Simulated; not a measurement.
Write a Python script for the program, Python API that makes a ladder of methods at one geometry of C2H2BrCl, SMILES C=C(Cl)Br. Settings (for the species named): MP2, def2-SVP basis, multiplicity 1. The script varies method: mp2, ccsd, ccsd_t.

```json
{"atom": "C", "x (Å)": "0.5651", "y (Å)": "0.1929", "z (Å)": "0.5470"}
{"atom": "C", "x (Å)": "-0.3808", "y (Å)": "-0.1588", "z (Å)": "-0.3782"}
{"atom": "Cl", "x (Å)": "-1.4970", "y (Å)": "0.9973", "z (Å)": "-1.0834"}
{"atom": "Br", "x (Å)": "-0.4354", "y (Å)": "-1.9126", "z (Å)": "-0.9541"}
{"atom": "H", "x (Å)": "1.2125", "y (Å)": "-0.4709", "z (Å)": "0.9679"}
{"atom": "H", "x (Å)": "0.5777", "y (Å)": "1.2881", "z (Å)": "0.8546"}
```

`run_methods.py`
```python
'''C2H2BrCl at several levels of theory.'''

import dft as az

BASIS_SET = 'def2-SVP'


def main() -> None:
    geometry_ang = [
        ('C', [0.5651, 0.1929, 0.547]),
        ('C', [-0.3808, -0.1588, -0.3782]),
        ('Cl', [-1.497, 0.9973, -1.0834]),
        ('Br', [-0.4354, -1.9126, -0.9541]),
        ('H', [1.2125, -0.4709, 0.9679]),
        ('H', [0.5777, 1.2881, 0.8546]),
    ]
    system = az.Crystal.molecule()
    for symbol, xyz in geometry_ang:
        system = system.atom(symbol, xyz)

    base = (
        system.calculation()
        .basis(gaussian=BASIS_SET)
        .accuracy('medium')
        .scf(lower_state_search='light')
    )

    methods = ['mp2', 'ccsd', 'ccsd_t']
    reports = [base.correlation(m).run(threads=1, pin='off').report for m in methods]
    print(f'Hartree-Fock reference {reports[0]["reference_energy_ev"] / 27.211386246:.6f} Ha')
    best = reports[-1]['free_energy_ev'] - reports[-1]['reference_energy_ev']
    for method, each in zip(methods, reports):
        gained = each['free_energy_ev'] - each['reference_energy_ev']
        print(f'{method:8s} total {each["free_energy_ev"] / 27.211386246:.6f} Ha  correlation {gained:9.4f} eV  ({100 * gained / best:.1f} % of the last)')


if __name__ == '__main__':
    main()
```

```console
$ python run_methods.py
Hartree-Fock reference -3108.244278 Ha
mp2      total -3108.879329 Ha  correlation  -17.2806 eV  (92.9 % of the last)
ccsd     total -3108.906616 Ha  correlation  -18.0231 eV  (96.9 % of the last)
ccsd_t   total -3108.927874 Ha  correlation  -18.6016 eV  (100.0 % of the last)
```

Notes:
- The settings weren't tested for convergence.
- The geometry is a force-field or estimated start, not a minimum of this method, and the basis set is short of its limit. A lower total doesn't mark the better method: functionals have no common bound, and MP2 and coupled cluster aren't variational.
- Inner cores stay frozen; a filled d shell under the valence of the heavier atoms is correlated with it.
- Run time: 13 s on 1 thread of Arm Neoverse V2, on a shared host, peak memory 0.34 GiB.

(Lines on the test bed's own set-up are left out of the output.)
